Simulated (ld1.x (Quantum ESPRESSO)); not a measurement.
**Cobalt: generating and testing a TM potential**

Aim: build the potential from the settings below, then test how well it stands in for the atom: other configurations, scattering, ghost states and the plane-wave cutoff that it needs.

The numbers are computed with ld1.x (Quantum ESPRESSO) 7.5 (PBEsol, scalar-relativistic, spin-unpolarised reference atom).

**1. Settings**

Typed settings, in words:

* element: cobalt (Co, Z = 27)
* type: norm-conserving Troullier–Martins (Kleinman–Bylander form)
* frozen core: [Ar]
* valence charge: 9
* reference configuration: 3d7 4s1.5 4p0 (charge +0.5)
* partial waves: 4p (bound, empty): rc 2.80 bohr; 3d (bound): rc 1.50 bohr; 4s (bound): rc 2.00 bohr
* local potential: the s channel
* core correction: Bessel-smoothed model core inside 1.55 bohr

An earlier all-electron run gives the scale for the radii.

All-electron outer shells of the reference configuration (PBEsol, scalar-relativistic, ld1.x):

```csv
shell,level (eV),outermost node (bohr),outermost maximum (bohr)
3s,-106.35,0.31,0.66
3p,-69.73,0.28,0.68
3d,-12.42,–,0.66
4s,-9.01,0.96,2.26
4p,-4.18,1.05,2.94
```

**2. Generation**

The input, Co.in:

```
 &input
   title='Co', zed=27., rel=1, dft='PBESOL', iswitch=3,
   config='[Ar] 3d7 4s1.5 4p0',
   nld=3, rlderiv=3.05, eminld=-3.0, emaxld=5.0, deld=0.02
 /
 &inputp
   pseudotype=2, tm=.true., lloc=0,
   nlcc=.true., new_core_ps=.true., rcore=1.55,
   file_pseudopw='Co.UPF', file_wfcaegen='ae.wfc', file_wfcncgen='nc.wfc', file_beta='beta', file_chi='chi'
 /
3
4P  2  1   0.00   0.00  2.80  2.80  0.0
3D  3  2   7.00   0.00  1.50  1.50  0.0
4S  1  0   1.50   0.00  2.00  2.00  0.0
 &test
   configts(1)='3d7 4s1.5 4p0'
 /
```

The run is started by

```sh
ld1.x < Co.in > Co.out
```

What the program wrote to Co.out (without the banner and most projector matrices):

```text
     Program LD1 v.7.5
     --------------------------- All-electron run ----------------------------

     Co
     scalar relativistic calculation

     atomic number is 27.00
     dft =PBESOL   lsd =0 sic =0 latt =0  beta=0.20 tr2=1.0E-14
     Exchange-correlation= PBESOL
                           (   1   4  10   8   0   0   0)
     mesh =1193 r(mesh) =  99.89935 a.u. xmin = -7.00 dx = 0.01250
     1 Ry =  13.60569312 eV, c = 137.03599908

     n l     nl                  e(Ry)          e(Ha)          e(eV)
     1 0     1S 1( 2.00)      -557.8392      -278.9196     -7589.7888
     2 0     2S 1( 2.00)       -66.3123       -33.1562      -902.2251
     2 1     2P 1( 6.00)       -56.8594       -28.4297      -773.6115
     3 0     3S 1( 2.00)        -7.8169        -3.9085      -106.3546
     3 1     3P 1( 6.00)        -5.1254        -2.5627       -69.7346
     3 2     3D 1( 7.00)        -0.9130        -0.4565       -12.4223
     4 0     4S 1( 1.50)        -0.6621        -0.3310        -9.0077
     4 1     4P 1( 0.00)        -0.3071        -0.1535        -4.1777

     final scf error:  7.6E-15 reached in  27 iterations

     Etot =   -2783.539942 Ry,   -1391.769971 Ha,  -37871.990247 eV

     Ekin =    2819.178528 Ry,    1409.589264 Ha,   38356.877918 eV
     Encl =   -6663.040394 Ry,   -3331.520197 Ha,  -90655.282865 eV
     Eh   =    1176.220959 Ry,     588.110479 Ha,   16003.301409 eV
     Exc  =    -115.899035 Ry,     -57.949518 Ha,   -1576.886710 eV

     normalization and overlap integrals

     s(1S/1S) =  1.000000  <r> =   0.0562  <r2> =    0.0043  r(max) =   0.0366
     s(2S/2S) =  1.000000  <r> =   0.2557  <r2> =    0.0772  r(max) =   0.2131
     s(2P/2P) =  1.000000  <r> =   0.2251  <r2> =    0.0622  r(max) =   0.1723
     s(3S/3S) =  1.000000  <r> =   0.7745  <r2> =    0.6931  r(max) =   0.6648
     s(3P/3P) =  1.000000  <r> =   0.8168  <r2> =    0.7881  r(max) =   0.6816
     s(3D/3D) =  1.000000  <r> =   1.0600  <r2> =    1.5075  r(max) =   0.6648
     s(4S/4S) =  1.000000  <r> =   2.7319  <r2> =    8.6177  r(max) =   2.2629
     s(4P/4P) =  1.000000  <r> =   3.6873  <r2> =   15.9738  r(max) =   2.9422

     ------------------------ End of All-electron run ------------------------

     --------------------- Generating NC pseudopotential ---------------------

      Generating local pot.: lloc=0, matching radius rcloc =   2.0000

      Computing core charge for nlcc:

       r > 1.56 : true rho core
      Core charge pseudized with two Bessel functions
      Integrated core pseudo-charge :   4.92

      Wfc   4P  rcut= 2.799  Using Troullier-Martins method

      Wfc   3D  rcut= 1.498  Using Troullier-Martins method

     ------------------- End of pseudopotential generation -------------------

     [... the all-electron block is printed once more ...]


     Computing logarithmic derivative in   3.03567
     Computing logarithmic derivative in   3.03567
     Computing the partial wave expansion
       no projector for channel:   0
     R is outside the sphere for l=    1 j= 0.00
     R is outside the sphere for l=    2 j= 0.00

     ---------------------- Testing the pseudopotential ----------------------

     Co
     scalar relativistic calculation

     atomic number is 27.00   valence charge is  9.00
     dft =PBESOL   lsd =0 sic =0 latt =0  beta=0.20 tr2=1.0E-14
     mesh =1193 r(mesh) =  99.89935 xmin = -7.00 dx = 0.01250

     n l     nl             e AE (Ry)        e PS (Ry)    De AE-PS (Ry)
     3 2     3D   1( 7.00)       -0.91302       -0.91302        0.00000
     1 0     4S   1( 1.50)       -0.66205       -0.66206        0.00000
     2 1     4P   1( 0.00)       -0.30705       -0.30705       -0.00000

     eps = 6.2E-15  iter =  9

     Etot =   -2783.539942 Ry,   -1391.769971 Ha,  -37871.990247 eV
     Etotps =   -63.361198 Ry,     -31.680599 Ha,    -862.073015 eV

     Ekin =      86.126387 Ry,      43.063194 Ha,    1171.809195 eV
     Encl =     -80.037074 Ry,     -40.018537 Ha,   -1088.959871 eV
     Ehrt =      51.118640 Ry,      25.559320 Ha,     695.504528 eV
     Ecxc =     -19.684349 Ry,      -9.842174 Ha,    -267.819206 eV
     (Ecc =      -6.554687 Ry,      -3.277344 Ha,     -89.181064 eV)
     Epseu=    -100.884802 Ry,     -50.442401 Ha,   -1372.607660 eV

     ---------------------- End of pseudopotential test ----------------------
```

It took 1.3 s on 1 thread of Neoverse-V1, shared host. This counts the later configuration tests of the new file too.

All-electron and pseudo partial waves u(r) = r·R(r), from the program's wave files:

| r (bohr) | 4s AE | 4s PS |
| --- | --- | --- |
| 0.140 | 0.1588 | 0.0185 |
| 0.280 | 0.0478 | 0.0385 |
| 0.420 | -0.1944 | 0.0617 |
| 0.560 | -0.2913 | 0.0899 |
| 0.700 | -0.2472 | 0.1251 |
| 0.840 | -0.1254 | 0.1692 |
| 0.980 | 0.0235 | 0.2234 |
| 1.120 | 0.1704 | 0.2875 |
| 1.260 | 0.3011 | 0.3591 |
| 1.400 | 0.4102 | 0.4333 |
| 1.540 | 0.4968 | 0.5036 |
| 1.680 | 0.5624 | 0.5636 |
| 1.820 | 0.6093 | 0.6094 |
| 1.960 | 0.6402 | 0.6402 |
| 2.100 | 0.6575 | 0.6575 |
| 2.240 | 0.6635 | 0.6635 |
| 2.380 | 0.6602 | 0.6602 |
| 2.520 | 0.6495 | 0.6495 |
| 2.660 | 0.6329 | 0.6329 |
| 2.800 | 0.6118 | 0.6118 |
| 2.940 | 0.5873 | 0.5873 |
| 3.080 | 0.5603 | 0.5603 |
| 3.220 | 0.5318 | 0.5318 |
| 3.360 | 0.5024 | 0.5024 |
| 3.500 | 0.4727 | 0.4727 |
| 3.640 | 0.4431 | 0.4431 |

**3. Transferability test**

The input, Co.test.in:

```
 &input
   title='Co', zed=27., rel=1, dft='PBESOL', iswitch=2,
   config='[Ar] 3d7 4s1.5 4p0'
 /
 &test
   file_pseudo='Co.UPF', nconf=8,
   configts(1)='3d7 4s1.5 4p0',
   configts(2)='3d7 4s2 4p0',
   configts(3)='3d7 4s1 4p0',
   configts(4)='3d7 4s0 4p0',
   configts(5)='3d8 4s1 4p0',
   configts(6)='3d6 4s0 4p0',
   configts(7)='3d6 4s2 4p1',
   configts(8)='3d6 4s2 4p0'
 /
```

The run is started by

```sh
ld1.x < Co.test.in > Co.test.out
```

Co.test.out, the pseudopotential blocks:

```text
     ---------------------- Testing the pseudopotential ----------------------

     Co
     scalar relativistic calculation

     atomic number is 27.00   valence charge is  9.00
     dft =PBESOL   lsd =0 sic =0 latt =0  beta=0.20 tr2=1.0E-14
     mesh =1193 r(mesh) =  99.89935 xmin = -7.00 dx = 0.01250

     n l     nl             e AE (Ry)        e PS (Ry)    De AE-PS (Ry)
     3 2     3D   1( 7.00)       -0.91302       -0.91302        0.00000
     1 0     4S   1( 1.50)       -0.66205       -0.66206        0.00000
     2 1     4P   1( 0.00)       -0.30705       -0.30705       -0.00000

     eps = 3.9E-15  iter =  9

     Etot =   -2783.539942 Ry,   -1391.769971 Ha,  -37871.990248 eV
     Etotps =   -63.361198 Ry,     -31.680599 Ha,    -862.073016 eV

     Ekin =      86.126387 Ry,      43.063193 Ha,    1171.809191 eV
     Encl =     -80.037074 Ry,     -40.018537 Ha,   -1088.959871 eV
     Ehrt =      51.118640 Ry,      25.559320 Ha,     695.504528 eV
     Ecxc =     -19.684349 Ry,      -9.842174 Ha,    -267.819206 eV
     (Ecc =      -6.554687 Ry,      -3.277344 Ha,     -89.181064 eV)
     Epseu=    -100.884802 Ry,     -50.442401 Ha,   -1372.607658 eV

     ---------------------- End of pseudopotential test ----------------------

     ---------------------- Testing the pseudopotential ----------------------

     Co
     [...]
     n l     nl             e AE (Ry)        e PS (Ry)    De AE-PS (Ry)
     3 2     3D   1( 7.00)       -0.60486       -0.60686        0.00200
     1 0     4S   1( 2.00)       -0.40343       -0.40316       -0.00027
     2 1     4P   1( 0.00)       -0.09167       -0.09158       -0.00009

     eps = 2.9E-15  iter = 12

     Etot =   -2783.805460 Ry,   -1391.902730 Ha,  -37875.602796 eV
     Etotps =   -63.626662 Ry,     -31.813331 Ha,    -865.684843 eV
     dEtot_ae =      -0.265517 Ry
     dEtot_ps =      -0.265464 Ry,   Delta E=      -0.000053 Ry

     [...]
     ---------------------- End of pseudopotential test ----------------------

     ---------------------- Testing the pseudopotential ----------------------

     Co
     [...]
     n l     nl             e AE (Ry)        e PS (Ry)    De AE-PS (Ry)
     3 2     3D   1( 7.00)       -1.24860       -1.24657       -0.00203
     1 0     4S   1( 1.00)       -0.93769       -0.93833        0.00065
     2 1     4P   1( 0.00)       -0.54515       -0.54560        0.00046

     eps = 2.8E-16  iter =  9

     Etot =   -2783.140642 Ry,   -1391.570321 Ha,  -37866.557492 eV
     Etotps =   -62.961716 Ry,     -31.480858 Ha,    -856.637784 eV
     dEtot_ae =       0.399300 Ry
     dEtot_ps =       0.399482 Ry,   Delta E=      -0.000182 Ry

     [...]
     ---------------------- End of pseudopotential test ----------------------

     ---------------------- Testing the pseudopotential ----------------------

     Co
     [...]
     n l     nl             e AE (Ry)        e PS (Ry)    De AE-PS (Ry)
     3 2     3D   1( 7.00)       -1.98701       -1.98255       -0.00445
     1 0     4S   1( 0.00)       -1.52376       -1.52783        0.00407
     2 1     4P   1( 0.00)       -1.06215       -1.06561        0.00347

     eps = 5.5E-15  iter =  9

     Etot =   -2781.913433 Ry,   -1390.956717 Ha,  -37849.860468 eV
     Etotps =   -61.732345 Ry,     -30.866173 Ha,    -839.911344 eV
     dEtot_ae =       1.626509 Ry
     dEtot_ps =       1.628853 Ry,   Delta E=      -0.002344 Ry

     [...]
     ---------------------- End of pseudopotential test ----------------------

     ---------------------- Testing the pseudopotential ----------------------

     Co
     [...]
     n l     nl             e AE (Ry)        e PS (Ry)    De AE-PS (Ry)
     3 2     3D   1( 8.00)       -0.31287       -0.29206       -0.02081  !
     1 0     4S   1( 1.00)       -0.32176       -0.32906        0.00730  !
     2 1     4P   1( 0.00)       -0.05572       -0.05939        0.00367

     eps = 3.7E-16  iter = 12

     Etot =   -2783.894692 Ry,   -1391.947346 Ha,  -37876.816865 eV
     Etotps =   -63.700076 Ry,     -31.850038 Ha,    -866.683681 eV
     dEtot_ae =      -0.354750 Ry
     dEtot_ps =      -0.338878 Ry,   Delta E=      -0.015872 Ry

     [...]
     ---------------------- End of pseudopotential test ----------------------

     ---------------------- Testing the pseudopotential ----------------------

     Co
     [...]
     n l     nl             e AE (Ry)        e PS (Ry)    De AE-PS (Ry)
     3 2     3D   1( 6.00)       -3.31702       -3.38662        0.06960  !
     1 0     4S   1( 0.00)       -2.36080       -2.37274        0.01193  !
     2 1     4P   1( 0.00)       -1.80280       -1.80588        0.00308

     eps = 4.9E-16  iter =  7

     Etot =   -2779.279464 Ry,   -1389.639732 Ha,  -37814.023495 eV
     Etotps =   -59.068322 Ry,     -29.534161 Ha,    -803.665460 eV
     dEtot_ae =       4.260478 Ry
     dEtot_ps =       4.292876 Ry,   Delta E=      -0.032398 Ry

     [...]
     ---------------------- End of pseudopotential test ----------------------

     ---------------------- Testing the pseudopotential ----------------------

     Co
     [...]
     n l     nl             e AE (Ry)        e PS (Ry)    De AE-PS (Ry)
     3 2     3D   1( 6.00)       -1.11590       -1.18047        0.06457  !
     1 0     4S   1( 2.00)       -0.57290       -0.57203       -0.00087
     2 1     4P   1( 1.00)       -0.19249       -0.19008       -0.00241

     eps = 5.9E-15  iter = 27

     Etot =   -2783.093167 Ry,   -1391.546584 Ha,  -37865.911564 eV
     Etotps =   -62.882702 Ry,     -31.441351 Ha,    -855.562749 eV
     dEtot_ae =       0.446775 Ry
     dEtot_ps =       0.478496 Ry,   Delta E=      -0.031721 Ry

     [...]
     ---------------------- End of pseudopotential test ----------------------

     ---------------------- Testing the pseudopotential ----------------------

     Co
     [...]
     n l     nl             e AE (Ry)        e PS (Ry)    De AE-PS (Ry)
     3 2     3D   1( 6.00)       -1.67709       -1.73539        0.05830  !
     1 0     4S   1( 2.00)       -1.06994       -1.06731       -0.00263
     2 1     4P   1( 0.00)       -0.63440       -0.62930       -0.00510  !

     eps = 3.5E-15  iter = 19

     Etot =   -2782.687489 Ry,   -1391.343744 Ha,  -37860.392029 eV
     Etotps =   -62.480809 Ry,     -31.240405 Ha,    -850.094717 eV
     dEtot_ae =       0.852453 Ry
     dEtot_ps =       0.880389 Ry,   Delta E=      -0.027935 Ry

     [...]
     ---------------------- End of pseudopotential test ----------------------
```

Energies count from the reference configuration 3d7 4s1.5 4p0; the error is all-electron less pseudo.

| valence configuration | charge | ΔE all-electron (eV) | error AE − PS (meV) |
| --- | --- | --- | --- |
| 3d7 4s2 4p0 | 0 | -3.613 | -0.7 |
| 3d7 4s1 4p0 | +1 | 5.433 | -2.5 |
| 3d7 4s0 4p0 | +2 | 22.130 | -32 |
| 3d8 4s1 4p0 | 0 | -4.827 | -216 |
| 3d6 4s0 4p0 | +3 | 57.967 | -441 |
| 3d6 4s2 4p1 | 0 | 6.079 | -432 |
| 3d6 4s2 4p0 | +1 | 11.598 | -380 |

**4. Does it scatter like the atom?**

Taken from the files of the generation run. The phase is arctan(r·u′/u) with u = r·R, unwrapped, with energies in Ry. A pole is an energy at which the radial function vanishes at the test radius. The pseudo phase is shifted by a multiple of π to meet the all-electron one at the reference energy. Levels narrower than the energy grid can be missing from the poles. The last column is the largest difference on the grid between −1 and +1 Ry.

| channel | radius (bohr) | reference (Ry) | poles AE | poles PS | window around the reference with phases within 0.05 rad (Ry) | largest difference near zero (rad) |
| --- | --- | --- | --- | --- | --- | --- |
| s | 3.04 | -0.66 | 0.21 | 0.20, 4.85 | below 1.7 | 0.007 |
| p | 3.04 | -0.31 | 1.04 | 1.02 | below 3.0 | 0.002 |
| d | 3.04 | -0.91 | -0.87, 2.54 | -0.87, 3.16 | below 0.2 | 0.402 |

Phases (rad) along the scan:

| E (Ry) | d AE | d PS | p AE | p PS |
| --- | --- | --- | --- | --- |
| -3.00 | 1.377 | 1.377 | 1.357 | 1.356 |
| -2.52 | 1.358 | 1.359 | 1.331 | 1.330 |
| -2.04 | 1.331 | 1.332 | 1.293 | 1.292 |
| -1.56 | 1.288 | 1.289 | 1.230 | 1.229 |
| -1.08 | 1.112 | 1.117 | 1.103 | 1.102 |
| -0.60 | -1.847 | -1.841 | 0.709 | 0.708 |
| -0.12 | -2.009 | -1.988 | -0.716 | -0.717 |
| 0.36 | -2.346 | -2.251 | -1.349 | -1.351 |
| 0.84 | -3.486 | -3.083 | -1.527 | -1.530 |
| 1.32 | -4.323 | -4.125 | -1.622 | -1.626 |
| 1.80 | -4.561 | -4.459 | -1.699 | -1.705 |
| 2.28 | -4.670 | -4.593 | -1.790 | -1.801 |
| 2.76 | -4.742 | -4.668 | -1.951 | -1.977 |
| 3.24 | -4.806 | -4.720 | -2.433 | -2.526 |
| 3.72 | -4.882 | -4.764 | -3.810 | -3.882 |
| 4.20 | -5.011 | -4.807 | -4.354 | -4.363 |
| 4.68 | -5.381 | -4.856 | -4.518 | -4.516 |

**5. Cutoff and ghost test in a Bessel basis**

A separate test, outside the generator: the pseudo-atom's Hamiltonian at the reference potential is diagonalised in spherical Bessel functions j_l(qr) that vanish at 20 bohr, with q² up to the cutoff.

All-electron valence levels (Ry): 4p -0.3070, 3d -0.9130, 4s -0.6621. The lowest levels of each channel (Ry) by cutoff; the last column sums, over occupied levels, occupation times the distance from the level at 400 Ry. A positive value at high cutoff is not a bound level.

| cutoff (Ry) | p #1 | d #1 | s #1 | f #1 | Σ f·Δε (mRy) |
| --- | --- | --- | --- | --- | --- |
| 8 | -0.3062 | -0.0453 | -0.6572 | 0.0351 | 6081.2 |
| 15 | -0.3070 | -0.0455 | -0.6593 | 0.0351 | 6076.9 |
| 25 | -0.3070 | -0.0463 | -0.6617 | 0.0351 | 6067.3 |
| 35 | -0.3071 | -0.0506 | -0.6620 | 0.0351 | 6037.4 |
| 50 | -0.3071 | -0.2799 | -0.6621 | 0.0351 | 4431.5 |
| 70 | -0.3071 | -0.7837 | -0.6621 | 0.0351 | 905.1 |
| 100 | -0.3071 | -0.9082 | -0.6621 | 0.0351 | 33.9 |
| 110 | -0.3071 | -0.9117 | -0.6621 | 0.0351 | 9.5 |
| 120 | -0.3071 | -0.9125 | -0.6621 | 0.0351 | 3.3 |
| 180 | -0.3071 | -0.9129 | -0.6621 | 0.0351 | 1.2 |
| 200 | -0.3071 | -0.9130 | -0.6621 | 0.0351 | 0.5 |
| 260 | -0.3071 | -0.9130 | -0.6621 | 0.0351 | 0.0 |
| 400 | -0.3071 | -0.9130 | -0.6621 | 0.0351 | 0.0 |

The sum stays within 10 mRy from 110 Ry and within 1 mRy from 200 Ry. The sum leaves out empty levels, which can need more. Ghost test: no level below the all-electron spectrum of its channel (p, d, s, f tested).

**6. What came out**

| quantity | value |
| --- | --- |
| cutoffs for 10 and 1 mRy, occupied levels | 110 Ry and 200 Ry |
| bound ghosts | none found |
| largest test error (AE − PS) | -441 meV, for 3d6 4s0 4p0 |
| largest phase difference near zero energy, channels read | 0.402 rad |

**Reading.** By total energies transferability is poor: the largest error is 441 meV on 58.0 eV, for 3d6 4s0 4p0. That test lies far up in energy; among those under 40 eV, nearer to bonding, the largest error is 432 meV. The potential is hard: the looser tolerance needs 110 Ry. The slowest occupied level is 3d: taken alone it needs 120 Ry to come within 1 mRy, against 21 Ry for 4s. It is free of bound ghosts as far as tested. Of the channels read, d scatters worst near zero energy, by up to 0.40 rad.
